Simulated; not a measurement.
# MoW3Se8: the cell at several levels of theory, part 2 of 2


Plane waves.

### 3 Relaxing with r2SCAN+rVV10

The cell of step 2 is the starting point.

The input, input.yaml:

```yaml
crystal:
  lattice:
    - [3.2787426811, 0.0, 0.0]
    - [0.0, 12.7772157904, 0.0]
    - [0.0, 0.0, 5.6801244124]
  atoms:
    - { symbol: W, position: [0.0, 0.5, 0.8333143961] }
    - { symbol: Mo, position: [0.5, 0.0, 0.6675803002] }
    - { symbol: Se, position: [0.5, 0.6318395576, 0.6666682352] }
    - { symbol: Se, position: [0.0, 0.131414622, 0.8330484937] }
    - { symbol: Se, position: [0.5, 0.3681604424, 0.6666682352] }
    - { symbol: Se, position: [0.0, 0.868585378, 0.8330484937] }
    - { symbol: W, position: [0.5, 0.5, 0.3333598421] }
    - { symbol: W, position: [0.0, 0.0, 0.1656493692] }
    - { symbol: Se, position: [0.0, 0.6318413967, 0.1666143443] }
    - { symbol: Se, position: [0.5, 0.1312860785, 0.333716958] }
    - { symbol: Se, position: [0.0, 0.3681586033, 0.1666143443] }
    - { symbol: Se, position: [0.5, 0.8687139215, 0.333716958] }
kpoints:
  mp_grid: { grid: [8, 2, 4] }
hamiltonian:
  xc: r2scan
  dispersion: rvv10
scf:
  occupations: { method: fermi_dirac, width: 0.02 }
relax:
  f_tol: 0.005
  cell: {}
output:
  write_density: true
  write_potential: true
  elf: true
  volumetric_format: npy
```

The program printed:

```text
Engine: dft, x86_64-unknown-linux-gnu
Pseudopotentials: kind: paw
Pseudopotential: W, paw, valence charge 14, recommended cutoff 500 eV (meta_gga), W.paw
Pseudopotential: Mo, paw, valence charge 14, recommended cutoff 500 eV (meta_gga), Mo.paw
Pseudopotential: Se, paw, valence charge 16, recommended cutoff 500 eV (meta_gga), Se.paw
Functional definition: r2SCAN+rVV10
  parameter k0 = 0.174
  parameter k1 = 0.065
  parameter a1 = 4.9479
  exchange = r2scan_x(k0 = k0, k1 = k1, a1 = a1)
  correlation = r2scan_c + rvv10(11.95, 0.0093)
Crystal: 12 atoms, lattice volume = 237.959 Å³
Basis set: ecut = 500 eV, 5985 PW (Γ), exchange–correlation on 108×432×192 points (64 copies of the dense FFT grid, shifted against one another)
Bands: 111, of which v1, the nominal top of the filled ones, is band 92 counted from 1 (91 counted from 0)
Symmetry: 4 space group operations
Space group: Pmm2 (ITA 25), of the structure as read, at distance tolerance 6.2e-5 Å
k-points: 30 of 64 (time reversal used)
Non-local potential: W, projectors of the file, l = 0: 3, l = 1: 2, l = 2: 2, l = 3: 1
Non-local potential: Mo, projectors of the file, l = 0: 3, l = 1: 2, l = 2: 2, l = 3: 1
Non-local potential: Se, projectors of the file, l = 0: 2, l = 1: 2, l = 2: 3, l = 3: 1
PAW form: soft (Blöchl's): semilocal exchange-correlation on the pseudo side does not see the compensation charge
rVV10 density: all electrons in the spheres
PAW frozen core: W, regenerated for the run's functional (the file was generated under x = pbe(κ = 0.804, μ = 0.2195149727645171), c = pbe(β = 0.06672455060314922))
PAW frozen core: Mo, regenerated for the run's functional (the file was generated under x = pbe(κ = 0.804, μ = 0.2195149727645171), c = pbe(β = 0.06672455060314922))
PAW frozen core: Se, regenerated for the run's functional (the file was generated under x = pbe(κ = 0.804, μ = 0.2195149727645171), c = pbe(β = 0.06672455060314922))
PAW one-centre angular grid: W, 590 points (default); XC on 160 Gauss nodes
PAW one-centre angular grid: Mo, 590 points (default); XC on 160 Gauss nodes
PAW one-centre angular grid: Se, 590 points (default); XC on 160 Gauss nodes
Initial density: superposition of atomic densities (neutral atoms: chi_scale 0, normalization atom), corrected by the library's trained network
Initial wavefunctions: pseudopotential atomic-orbital guess
Functional: x = r2scan, c = r2scan + rvv10(b = 11.95, C = 0.0093); τ floored in thin density (d = 2e-4 eV/Å³)
SCF iter   1: F=—  HF=-79971.788213 eV  |F-HF|=—  |Δ(HF+E_count)|=         —  Δρ=1.00e-2  dr2=5.47e-1  dr2_τ=1.73e-1  ethr=1.77e-3  ⟨swp⟩=6.0  Hψ=11364  notcnv=0  defer=69
preconditioner: auto → Resta (q_TF=auto, 2.614 Å⁻¹)  ε∞=5.9  [insulator: Δε(μ)=0.938 eV  Ē_g=9.236 eV  σ=0.020 eV  W_gap=1.00  n_scr=72 (ndim 8)  ℏωp=20.4 eV  f_vac=0.033  D(μ)=0.00/eV (n_scr^D=0)  ε∞_Penn≈5.9]
SCF iter   2: F=—  HF=-79971.985196 eV  |F-HF|=—  |Δ(HF+E_count)|=   1.97e-1  Δρ=6.64e-3  dr2=1.96e-1  dr2_τ=4.16e-2  ethr=2.97e-4  ⟨swp⟩=2.4  Hψ=5213  notcnv=0  defer=374
SCF iter   3: F=—  HF=-79971.975719 eV  |F-HF|=—  |Δ(HF+E_count)|=   9.48e-3  Δρ=3.17e-3  dr2=1.59e-2  dr2_τ=2.44e-3  ethr=1.07e-4  ⟨swp⟩=2.2  Hψ=3866  notcnv=0  defer=374
SCF iter   4: F=—  HF=-79971.985113 eV  |F-HF|=—  |Δ(HF+E_count)|=   9.39e-3  Δρ=1.27e-3  dr2=3.88e-3  dr2_τ=4.40e-4  ethr=8.66e-6  ⟨swp⟩=2.1  Hψ=3989  notcnv=0  defer=374
SCF iter   5: F=—  HF=-79971.986157 eV  |F-HF|=—  |Δ(HF+E_count)|=   1.04e-3  Δρ=2.38e-4  dr2=2.05e-4  dr2_τ=2.75e-5  ethr=2.11e-6  ⟨swp⟩=2.0  Hψ=4154  notcnv=0  defer=374
SCF iter   6: F=—  HF=-79971.986041 eV  |F-HF|=—  |Δ(HF+E_count)|=   1.16e-4  Δρ=1.14e-4  dr2=4.30e-5  dr2_τ=3.45e-6  ethr=1.11e-7  ⟨swp⟩=2.0  Hψ=3852  notcnv=0  defer=374
SCF iter   7: F=—  HF=-79971.986558 eV  |F-HF|=—  |Δ(HF+E_count)|=   5.17e-4  Δρ=4.14e-5  dr2=9.77e-6  dr2_τ=6.22e-7  ethr=2.34e-8  ⟨swp⟩=2.0  Hψ=4426  notcnv=0  defer=374
SCF iter   8: F=—  HF=-79971.986559 eV  |F-HF|=—  |Δ(HF+E_count)|=   4.98e-7  Δρ=1.83e-5  dr2=1.31e-6  dr2_τ=1.58e-7  ethr=5.31e-9  ⟨swp⟩=2.0  Hψ=3996  notcnv=0  defer=374
SCF iter   9: F=—  HF=-79971.986559 eV  |F-HF|=—  |Δ(HF+E_count)|=   2.19e-7  Δρ=1.11e-5  dr2=6.17e-7  dr2_τ=7.09e-8  ethr=7.12e-10  ⟨swp⟩=2.0  Hψ=3924  notcnv=0  defer=374
SCF iter  10: F=-79971.986559 eV  HF=-79971.986559 eV  |F-HF|=3.99e-9  |Δ(HF+E_count)|=   1.88e-8  Δρ=2.87e-6  dr2=2.68e-8  dr2_τ=9.97e-10  ethr=5.43e-11  ⟨swp⟩=7.0  Hψ=19896  notcnv=0
SCF 1 converged in 10 iterations: F = -79971.986559 eV  dr2 = 2.68e-8
relax step   1: F+E_penalty+E_count = -79971.98655896 eV  Δ(F+E_penalty+E_count) = +0.000e0 eV  max|allowed force component| = 3.171e-1 eV/Å  Δτ_max = 0.0000 Å  P = +0.777 GPa  Ω = 237.959 Å³  (10 SCF iters, dr2 threshold 1.00e-7 eV, accepted)
[... from here on, the SCF cycles and remarks between the steps are left out ...]
relax step   2: F+E_penalty+E_count = -79971.59194540 eV  Δ(F+E_penalty+E_count) = +3.946e-1 eV  max|allowed force component| = 9.935e-1 eV/Å  Δτ_max = 0.1734 Å  P = -0.248 GPa  Ω = 266.862 Å³  energy of the carried Pulay correction = -5.352e-3 eV  (10 SCF iters, dr2 threshold 1.20e-6 eV, rejected (line search))
relax step   3: F+E_penalty+E_count = -79972.06193907 eV  Δ(F+E_penalty+E_count) = -7.538e-2 eV  max|allowed force component| = 1.227e-2 eV/Å  Δτ_max = 0.0592 Å  P = -0.018 GPa  Ω = 247.240 Å³  energy of the carried Pulay correction = -1.788e-3 eV  (15 SCF iters, accepted)
relax step   4: F+E_penalty+E_count = -79972.06238358 eV  Δ(F+E_penalty+E_count) = -4.445e-4 eV  max|allowed force component| = 3.751e-3 eV/Å  Δτ_max = 0.0046 Å  P = +0.033 GPa  Ω = 247.760 Å³  energy of the carried Pulay correction = -1.886e-3 eV  (8 SCF iters, dr2 threshold 2.37e-8 eV, accepted)
relax step   5: F+E_penalty+E_count = -79972.06236014 eV  Δ(F+E_penalty+E_count) = +2.344e-5 eV  max|allowed force component| = 5.507e-3 eV/Å  Δτ_max = 0.0012 Å  P = -0.030 GPa  Ω = 248.028 Å³  energy of the carried Pulay correction = -1.937e-3 eV  (8 SCF iters, dr2 threshold 8.77e-9 eV, accepted)
relax step   6: F+E_penalty+E_count = -79972.06237359 eV  Δ(F+E_penalty+E_count) = -1.345e-5 eV  max|allowed force component| = 5.975e-4 eV/Å  Δτ_max = 0.0003 Å  P = -0.002 GPa  Ω = 247.988 Å³  energy of the carried Pulay correction = -1.929e-3 eV  (6 SCF iters, dr2 threshold 1.90e-9 eV, accepted)
relax step   7: F+E_penalty+E_count = -79972.06443351 eV  Δ(F+E_penalty+E_count) = -2.060e-3 eV  max|allowed force component| = 5.098e-4 eV/Å  Δτ_max = 0.0000 Å  P = +0.002 GPa  Ω = 247.988 Å³  stress off target by 4.14e-3 GPa  SCF on the basis re-selected at this cell (its energy is not comparable with the rows above)  (7 SCF iters)
basis re-selected at this cell: Δ(F+E_penalty+E_count) = -2.060e-3 eV, ΔP = +0.004 GPa vs the last step (what re-selecting the basis moved, of the pressure what is left beyond the Pulay correction that the steps carried, after the strain that the cell walked since its last selection, with what the two solves' SCF thresholds leave and, on support functions, any second-order correction that the steps lacked; it is no measure of the basis error at this ecutwfc). This SCF's stress stands 4.14e-3 GPa from its target on what of the cell is left free (relax.cell.stress_tol is 5.00e-2 GPa) and its largest allowed force component is 5.10e-4 eV/Å (relax.f_tol is 5.00e-3 eV/Å): within both
SCF converged after 7 iterations
Free energy (F): -79972.064434 eV
Harris-Foulkes:  -79972.064434 eV  (|F-HF|=0.00e0)
Internal energy: -79972.064434 eV  (E = F + TS)
E sigma→0 (E₀):  -79972.064434 eV
Fermi energy:    12.792660 eV
--- Per-component energies (eV) ---
  E_band       = -3573.560718
  E_kinetic    = 2748.855981
  E_local      = -23712.146423  (includes V_loc(G=0)·N_el)
  E_nonlocal   = -4612.097426
  E_hartree    = 11339.506510
  E_xc         = -1695.161714
  E_vxc        = -1882.556746  (∫ρ·V_xc dr)
  E_paw        = -44398.997005  (= ΣΔE_a)
  E_vpaw       = 1106.924111  (= ΣTr[D̂ρ^β])
  E_aug_tail   = -0.001776  (compensation charges beyond the density's cutoff)
  E_vtau       = 98.448635  (kinetic-family band-sum trace: ∫τ·v_τ [+ j·A + Jᵃ·Aᵃ] dr)
  E_ewald      = -19625.919367
  E_core_change = -16.103212  (= ΣΔE_core)
  E_smearing   = -0.000000  (= −TS)
  E_closure    = 0.000000  (closes the sum)
  Σ components = -79972.064434   (vs F -79972.064434, Δ=0.00e0)
--- Forces (eV/Å), atoms counted from 1 ---
  atom   1  W      0.00000000    -0.00000000     0.00003331
  atom   2  Mo     0.00000000    -0.00000000     0.00047787
  atom   3  Se     0.00000000    -0.00009646    -0.00010788
  atom   4  Se    -0.00000000    -0.00050977    -0.00016989
  atom   5  Se     0.00000000     0.00009646    -0.00010788
  atom   6  Se    -0.00000000     0.00050977    -0.00016989
  atom   7  W      0.00000000    -0.00000000     0.00010523
  atom   8  W      0.00000000    -0.00000000     0.00029504
  atom   9  Se     0.00000000     0.00003693     0.00001885
  atom  10  Se     0.00000000     0.00004201    -0.00019673
  atom  11  Se     0.00000000    -0.00003693     0.00001885
  atom  12  Se     0.00000000    -0.00004201    -0.00019673
  max |Σ_I F_I| component: 1.43e-7 eV/Å
--- Stress (GPa, compression-positive) ---
        0.000348       0.000000       0.000000
        0.000000       0.004140       0.000000
        0.000000       0.000000       0.002347
  P = ⅓ Tr σ = 0.0023 GPa (0.023 kbar)
--- Band table (eV; the first three rows and the last of 30) ---
  k-point 0: bands = ["-63.9775", "-63.9180", "-63.9069", "-50.9217", "-36.4282", "-36.4279", "-36.4265", "-36.4259", "-36.4108", "-36.4105", "-36.4078", "-36.4074", "-36.4063", "-36.4059", "-36.4058", "-36.4051", "-36.4050", "-36.4048", "-36.4009", "-36.4004", "-36.3967", "-36.3966", "-36.3936", "-36.3918", "-36.3792", "-36.3784", "-36.3771", "-36.3770", "-36.3764", "-36.3763", "-36.3763", "-36.3755", "-36.3754", "-36.3750", "-36.3746", "-36.3745", "-36.3740", "-36.3740", "-36.3620", "-36.3603", "-36.3598", "-36.3594", "-36.3576", "-36.3569", "-27.6794", "-27.6309", "-27.5939", "-27.5571", "-27.5237", "-27.5047", "-27.4933", "-27.4371", "-27.4368", "-24.3182", "-24.2998", "-24.2097", "-3.5289", "-3.2481", "-2.2739", "-1.9085", "-1.4277", "-1.2963", "-1.1689", "-1.0625", "5.0596", "5.2864", "5.6199", "6.1910", "6.5505", "6.7280", "7.2766", "7.9088", "8.6884", "8.7459", "8.8314", "9.4343", "9.4365", "9.4597", "9.4597", "9.5963", "9.7785", "10.5561", "10.5591", "10.6257", "10.6280", "10.8118", "10.8533", "10.9945", "11.0221", "11.0602", "11.2113", "12.2598", "14.1136", "14.4979", "14.5189", "14.8931", "14.9083", "14.9300", "15.0824", "15.0834", "15.1045", "15.1326", "15.3000", "15.3139", "15.5145", "16.2137", "16.6272", "16.6293", "16.7504", "17.1386", "17.4920"]
[... 3 lines left out ...]
--- Relaxed structure (6 steps of the walk, 5 accepted, 1 SCFs on fresh bases) ---
  F+E_penalty+E_count = -79972.06443351 eV   max|allowed force component| = 5.098e-4 eV/Å   (the final SCF, on the basis selected at the relaxed cell)
  cell:  # Å, volume = 247.9877 Å³
    - [3.3012981059346056, -6.336017161083948e-18, -5.923026127458846e-34]
    - [-2.4691373002680007e-17, 13.134117838536957, 2.6308462037166564e-33]
    - [-1.0261105726837585e-33, 1.1695453839191225e-33, 5.719320105230756]
  atoms:
    - { symbol: W, position: [-1.2817288956001851e-33, 0.5, 0.8333272743225548] }
    - { symbol: Mo, position: [0.5, -8.458916703187744e-20, 0.6677671404116133] }
    - { symbol: Se, position: [0.5, 0.6267568948397783, 0.6666528621683981] }
    - { symbol: Se, position: [1.033895505023349e-18, 0.12663528650589861, 0.8335371728655931] }
    - { symbol: Se, position: [0.5, 0.3732431051602218, 0.6666528621683981] }
    - { symbol: Se, position: [-1.0338955050233469e-18, 0.8733647134941014, 0.8335371728655931] }
    - { symbol: W, position: [0.5, 0.5, 0.33334019740784243] }
    - { symbol: W, position: [1.3767162434482948e-35, -8.458916703187747e-20, 0.16547950849897414] }
    - { symbol: Se, position: [1.0985126309630768e-18, 0.6267633589463084, 0.1666324829529449] }
    - { symbol: Se, position: [0.5, 0.12634763199082633, 0.3332204066925711] }
    - { symbol: Se, position: [-1.098512630963074e-18, 0.3732366410536915, 0.1666324829529449] }
    - { symbol: Se, position: [0.5, 0.8736523680091737, 0.3332204066925711] }
```

It took 59 s on 1 × NVIDIA H100 80GB HBM3 with 2 threads of AMD EPYC 7R13 (Zen 3), shared host; peak host memory 1.8 GiB.

The path of the relaxation:

```
step  energy change (meV/atom)  largest force (eV/Å)  pressure (GPa)  volume (Å³/atom)
   1                       0.0                0.3171            0.78            19.830
  2*                      32.9                0.9935           -0.25            22.238
   3                      -6.3                0.0123           -0.02            20.603
   4                      -6.3                0.0038            0.03            20.647
   5                      -6.3                0.0055           -0.03            20.669
   6                      -6.3                0.0006            0.00            20.666
   7                      -6.5                0.0005            0.00            20.666
```

A star marks a trial step that the optimiser took back.

Step 7 solves the same cell on a plane-wave basis chosen anew, so the energy can jump there without a move.

The table lists every geometry solved, with passes on a fresh basis, whose energies don't compare exactly with the rows above.

|  | before | after | change |
| --- | --- | --- | --- |
| a (Å) | 3.279 | 3.301 | +0.69 % |
| b (Å) | 12.777 | 13.134 | +2.79 % |
| c (Å) | 5.680 | 5.719 | +0.69 % |
| volume (Å³/atom) | 19.830 | 20.666 | +4.21 % |
| shortest distance (Å) | 2.528 | 2.524 | -0.14 % |
| space group | Pmm2 | Pmm2 | same |

Density in a lattice plane of the grid's cell (edges 13.13 and 5.72 Å, at 0.500 of the third edge), which holds Mo and Se and W.

Ten even steps from '0' (0.01 e/Å³) to '9' (22.85 e/Å³):
```
000000000000000000000000
210000000300000300000001
210000001910001910000001
000000000000000000000000
001910000001210000001910
000300000001210000000300
000000000000000000000000
000000000000000000000000
```
Columns run along the first of these edges and rows up along the second, over one cell in 24 and 8 even steps from the bottom left corner. Atoms in the plane (fractional): Mo at (1.00, 0.67), Se at (0.63, 0.67), Se at (0.37, 0.67), W at (0.50, 0.33), Se at (0.13, 0.33), Se at (0.87, 0.33).

ELF in the same plane.

Ten even steps from ' ' (0.01) to '@' (0.87):
```
::......      --****++======++****--      ......
%%**::::    ::@@@@**##**::**##**@@@@::    ::::**
**%%::::    --@@%%::**++..++**::%%@@--    ::::%%
----##%%%%++  ++%%%%%%------%%%%%%++  ++%%%%##--
..++**::@@@@--    ::::##::##::::    --@@@@::**++
::**##**@@@@::    ::::**##**::::    ::@@@@**##**
====++****--      ......::......      --****++==
++::                  --++--                  ::
```
Columns run along the first of these edges and rows up along the second, over one cell in 24 and 8 even steps from the bottom left corner. Atoms in the plane (fractional): Mo at (1.00, 0.67), Se at (0.63, 0.67), Se at (0.37, 0.67), W at (0.50, 0.33), Se at (0.13, 0.33), Se at (0.87, 0.33).

Both are smooth fields of the valence electrons: close to the nuclei they are not physical.

The highest ELF values outside the cores: 0.90 beside Se, off the lines to its neighbours, 0.9 Å from Se; 0.80 on the Se–W line, 0.9 Å from Se; 0.80 on the Se–Mo line, 0.9 Å from Se.

### 4 All levels compared

The summary covers parts 1 to 2.

```
       level  a (Å)   b (Å)  c (Å)  volume (Å³/atom)  space group  SCF geometries
  PBE-D3(BJ)  3.279  12.777  5.680            19.830         Pmm2               8
r2SCAN+rVV10  3.301  13.134  5.719            20.666         Pmm2               7
```

In words: From the start to the first minimum the volume moved by -7.8 %. The volume runs from PBE-D3(BJ) (least) to r2SCAN+rVV10 (most), a spread of 4.2 %, or 1.4 % in length if all axes shared it alike.
